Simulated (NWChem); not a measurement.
sulfolane (C4H8O2S); SMILES O=S1(=O)CCCC1

```xyz
15

O      1.2112     0.4122     1.5307
S      0.0000     0.0000     0.8022
O     -1.2112    -0.4122     1.5307
C     -0.4427     1.2885    -0.4387
C      0.1011     0.7658    -1.7729
C     -0.1011    -0.7658    -1.7729
C      0.4427    -1.2885    -0.4387
H     -1.5336     1.3600    -0.4331
H     -0.0048     2.2307    -0.1035
H     -0.4078     1.2407    -2.6176
H      1.1692     0.9989    -1.8575
H      0.4078    -1.2407    -2.6176
H     -1.1692    -0.9989    -1.8575
H      0.0048    -2.2307    -0.1035
H      1.5336    -1.3600    -0.4331
```
Atoms are numbered in this order, from 1.

Computed with NWChem. Pople sets run with spherical d functions. STO-3G and 3-21G are far too small for this property and stand as cheap habits. All runs use the structure optimised with B3LYP/6-31G* (spherical d). Field at 589 nm.

```tsv
level	isotropic polarisability (bohr³)	anisotropy (bohr³)
B3LYP/STO-3G	37.9	7.0
B3LYP/6-31G*	[?]	[?]
B3LYP/def2-SVP	63.5	7.7
```

What belongs in the gaps?


- B3LYP/6-31G*, isotropic polarisability (bohr³): 62.1
- B3LYP/6-31G*, anisotropy (bohr³): 8.3
